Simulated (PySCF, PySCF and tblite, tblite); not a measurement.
# C₇H₁₀O: a path driven as ring inversion, and NMR exchange, part 2 of 2

PySCF and tblite. Atoms count from 0. The steps go on from the part before.

## Step 11: Single-point energy, saddle of leg 1: PBE0/pcSseg-1 in acetonitrile

Job settings and geometry (Å):

```
{"job": {"kind": "sp", "xc": "PBE0", "basis": "pcSseg-1", "solvent": "acetonitrile", "pop": false}, "charge": 0, "multiplicity": 1}
C      2.216494     0.385440    -0.577868
C      1.078446     0.197262     0.067164
C      0.607327    -1.147486     0.534630
C     -0.893492    -1.399557     0.305736
C     -1.738518    -0.296830    -0.298296
O     -2.874889    -0.524515    -0.638156
C     -1.133921     1.075807    -0.465742
C      0.114645     1.298927     0.382566
H      2.875806    -0.430524    -0.821163
H      2.541807     1.366771    -0.879115
H      0.817274    -1.213074     1.607058
H      1.191737    -1.929133     0.047651
H     -1.035487    -2.271915    -0.336602
H     -1.382669    -1.649147     1.251955
H     -1.905214     1.820588    -0.257439
H     -0.874592     1.171250    -1.525254
H     -0.151327     1.270710     1.442133
H      0.546572     2.275424     0.160744
```

What it wrote:

```text
coarse grid: 14888 points
cycle   1  E = -347.3371654691  dE =  1.185e+00  |g| = 7.993e-01  |ddm| = 3.858e+00
cycle   2  E = -347.0792705553  dE =  2.579e-01  |g| = 1.427e+00  |ddm| = 1.930e+00
cycle   3  E = -347.4597353626  dE = -3.805e-01  |g| = 1.693e-01  |ddm| = 1.411e+00
cycle   4  E = -347.4662780119  dE = -6.543e-03  |g| = 4.398e-02  |ddm| = 1.781e-01
cycle   5  E = -347.4667044610  dE = -4.264e-04  |g| = 1.322e-02  |ddm| = 4.825e-02
cycle   6  E = -347.4667393836  dE = -3.492e-05  |g| = 5.025e-03  |ddm| = 1.295e-02
cycle   7  E = -347.4667453426  dE = -5.959e-06  |g| = 1.032e-03  |ddm| = 3.971e-03
final grid: 143384 points
cycle   8  E = -347.5264798326  dE = -3.482e-05  |g| = 1.241e-02  |ddm| = 3.491e-02
cycle   9  E = -347.5264226129  dE =  5.722e-05  |g| = 2.146e-02  |ddm| = 2.665e-02
cycle  10  E = -347.5265114693  dE = -8.886e-05  |g| = 2.454e-03  |ddm| = 1.741e-02
cycle  11  E = -347.5265127524  dE = -1.283e-06  |g| = 1.509e-04  |ddm| = 1.840e-03
cycle  12  E = -347.5265127563  dE = -3.916e-09  |g| = 7.877e-05  |ddm| = 2.118e-04
cycle  13  E = -347.5265127575  dE = -1.222e-09  |g| = 3.293e-05  |ddm| = 8.774e-05
cycle  14  E = -347.5265127578  dE = -2.502e-10  |g| = 7.079e-06  |ddm| = 3.248e-05
converged SCF energy = -347.5265127578
```

Wall time 12 s (1 thread of AMD EPYC 7B13, shared host); peak memory 0.71 GiB.

In short: HOMO -7.22 eV, LUMO -0.55 eV; dipole 3.39 D.

**Single-point energy, minimum 1: PBE0/pcSseg-1 in acetonitrile**

Job settings and geometry (Å):

```
{"job": {"kind": "sp", "xc": "PBE0", "basis": "pcSseg-1", "solvent": "acetonitrile", "pop": false}, "charge": 0, "multiplicity": 1}
C      2.384380     0.456308     0.106329
C      1.086406     0.208709     0.048002
C      0.532926    -1.183673    -0.084423
C     -0.852568    -1.299557     0.545666
C     -1.843364    -0.350423    -0.085891
O     -3.025941    -0.576753    -0.141112
C     -1.219219     0.907472    -0.642301
C      0.050767     1.297839     0.109066
H      3.115196    -0.333992     0.082996
H      2.768830     1.459322     0.179473
H      1.214380    -1.902373     0.374020
H      0.461487    -1.438251    -1.147030
H     -1.237883    -2.318303     0.475758
H     -0.796446    -1.045088     1.608530
H     -1.956667     1.711761    -0.623038
H     -0.980116     0.710333    -1.691820
H     -0.202079     1.489842     1.156998
H      0.457719     2.224511    -0.299178
```

What it wrote:

```text
coarse grid: 14888 points
cycle   1  E = -347.3420110196  dE =  1.190e+00  |g| = 7.913e-01  |ddm| = 3.865e+00
cycle   2  E = -347.0997622025  dE =  2.422e-01  |g| = 1.396e+00  |ddm| = 1.888e+00
cycle   3  E = -347.4622373190  dE = -3.625e-01  |g| = 1.708e-01  |ddm| = 1.374e+00
cycle   4  E = -347.4689163469  dE = -6.679e-03  |g| = 4.215e-02  |ddm| = 1.730e-01
cycle   5  E = -347.4693086584  dE = -3.923e-04  |g| = 1.170e-02  |ddm| = 4.601e-02
cycle   6  E = -347.4693346262  dE = -2.597e-05  |g| = 4.884e-03  |ddm| = 1.194e-02
cycle   7  E = -347.4693402496  dE = -5.623e-06  |g| = 1.067e-03  |ddm| = 3.889e-03
final grid: 143384 points
cycle   8  E = -347.5297733187  dE = -3.803e-05  |g| = 1.297e-02  |ddm| = 3.671e-02
cycle   9  E = -347.5297073434  dE =  6.598e-05  |g| = 2.280e-02  |ddm| = 2.753e-02
cycle  10  E = -347.5298078577  dE = -1.005e-04  |g| = 2.409e-03  |ddm| = 1.807e-02
cycle  11  E = -347.5298090936  dE = -1.236e-06  |g| = 1.667e-04  |ddm| = 1.784e-03
cycle  12  E = -347.5298090988  dE = -5.272e-09  |g| = 7.443e-05  |ddm| = 2.400e-04
cycle  13  E = -347.5298090999  dE = -1.055e-09  |g| = 3.172e-05  |ddm| = 7.772e-05
cycle  14  E = -347.5298091001  dE = -2.292e-10  |g| = 8.061e-06  |ddm| = 3.369e-05
converged SCF energy = -347.5298091001
```

Wall time 12 s (1 thread of AMD EPYC 7B13, shared host); peak memory 0.69 GiB.

Key values: HOMO -7.03 eV, LUMO -0.40 eV; dipole 3.31 D.

## Step 12: The path in numbers

Job settings and geometry (Å):

```
{"job": {"smiles": "C=C1CCC(=O)CC1", "charge": 0, "mult": 1, "motion": "ring", "what": "6-membered ring", "atoms": [1, 2, 3, 4, 6, 7], "ring": [1, 2, 3, 4, 6, 7], "study": "path", "level": {"kind": "nmr", "xc": "PBE0", "basis": "pcSseg-1", "solvent": "acetonitrile"}, "fields": [100, 400, 800], "first": 2, "seed": 277, "kind": "path"}, "charge": 0, "multiplicity": 1}
C      2.247474     0.269965    -0.496789
C      1.068356     0.185782     0.095015
C      0.516714    -1.091253     0.655769
C     -0.817071    -1.431930    -0.024864
C     -1.776885    -0.268455     0.068857
O     -2.891707    -0.368147     0.514234
C     -1.206539     1.031852    -0.448637
C      0.131310     1.348360     0.235731
H      2.898013    -0.582931    -0.592152
H      2.617344     1.197832    -0.899294
H      0.343704    -0.971159     1.729089
H      1.221440    -1.912060     0.515314
H     -0.636321    -1.638409    -1.082722
H     -1.268967    -2.314565     0.430192
H     -1.924971     1.836098    -0.283160
H     -1.042088     0.926333    -1.523949
H     -0.052379     1.539482     1.296892
H      0.563815     2.249523    -0.201183
```

What it wrote:

```text
stationary points (kcal/mol above the start)
  n  kind          group   xTB      DFT    lowest mode
  0  minimum      Cs       0.00     0.00      67.9
  1  saddle       C1       3.75     3.62    -139.1
  2  intermediate C2       0.47     1.49      34.3
  3  saddle       C1       3.76     3.68    -143.2
  4  minimum      Cs      -0.00     0.00      68.2

GFN2-xTB energies: T/K, barrier G, reaction G (kcal/mol), k forward, k back (1/s)
 150.00     3.36     0.00   3.93e+07   3.94e+07
 200.00     3.44    -0.00    7.3e+08    7.3e+08
 250.00     3.53    -0.00   4.28e+09   4.28e+09
 298.15     3.63    -0.00   1.36e+10   1.35e+10
 350.00     3.76    -0.00   3.31e+10    3.3e+10
 400.00     3.89    -0.00   6.31e+10    6.3e+10
 500.00     4.17    -0.00   1.57e+11   1.57e+11

PBE0/pcSseg-1 + D3(BJ), IEF-PCM acetonitrile energies: T/K, barrier G, reaction G (kcal/mol), k forward, k back (1/s)
 150.00     3.28     0.00   5.65e+07   5.68e+07
 200.00     3.35     0.00   9.58e+08   9.62e+08
 250.00     3.44     0.00   5.32e+09   5.34e+09
 298.15     3.54     0.00   1.63e+10   1.63e+10
 350.00     3.66     0.00   3.87e+10   3.87e+10
 400.00     3.79     0.00   7.23e+10   7.24e+10
 500.00     4.07     0.00   1.75e+11   1.75e+11
```

Barriers by level (kcal/mol; entropies in cal/(mol K)). Zero-point and thermal terms come from xTB in every row. ΔG‡ leaves symmetry out; the rate counts equivalent paths (a factor of 2) and all 2 saddles; effective ΔG‡, where given, is the barrier that would give that rate by Eyring's equation alone:

```
                                       level   ΔE‡  with zero-point   ΔH‡   ΔS‡  ΔG‡ (298 K)  ΔE of reaction  k at 298 K (1/s)  effective ΔG‡
                                    GFN2-xTB  3.76             3.28  2.92  -2.4         3.63            0.00           1.4e+10           3.63
PBE0/pcSseg-1 + D3(BJ), IEF-PCM acetonitrile  3.68             3.20  2.84  -2.3         3.54            0.00           1.6e+10           3.52
```

Sites that the driver pairs across this motion, and where their lines would merge (no couplings; faster rotations or exchange between molecules can average them sooner):

```
nucleus            sites: shielding (ppm)  proton frequency (MHz)  spread (Hz)  coalescence (K)  lines at 298 K
     1H  H12, H15: 29.03; H13, H14: 29.36                     100           32               68               1
     1H  H12, H15: 29.03; H13, H14: 29.36                     400          129               72               1
     1H  H12, H15: 29.03; H13, H14: 29.36                     800          259               74               1
     1H  H10, H16: 29.10; H11, H17: 28.93                     100           16               66               1
     1H  H10, H16: 29.10; H11, H17: 28.93                     400           66               70               1
     1H  H10, H16: 29.10; H11, H17: 28.93                     800          132               72               1
```

## Step 13: Results

This closing draws on all 2 parts.

| quantity | value |
| --- | --- |
| barrier (PBE0/pcSseg-1 + D3(BJ), IEF-PCM acetonitrile) | ΔE‡ 3.7, ΔG‡(298 K) 3.5 kcal/mol |
| barrier (GFN2-xTB) | ΔE‡ 3.8 kcal/mol |
| rate at 298 K | 1.6e+10 s⁻¹ |
| end of the path | the start, renumbered or mirrored |
| coalescence of 1H H12 | 74 K at 800 MHz |

In words: DFT puts the top 3.7 kcal/mol above the start (xTB: 3.8); the rate from the DFT barrier is 1.6e+10 s⁻¹ at 298 K. An error of 1.4 kcal/mol changes that rate tenfold. The 1H lines of H12 and its partners, 259 Hz apart at 800 MHz, merge at 74 K, so by this path alone the exchange at 298 K is fast for them; other paths were not followed.
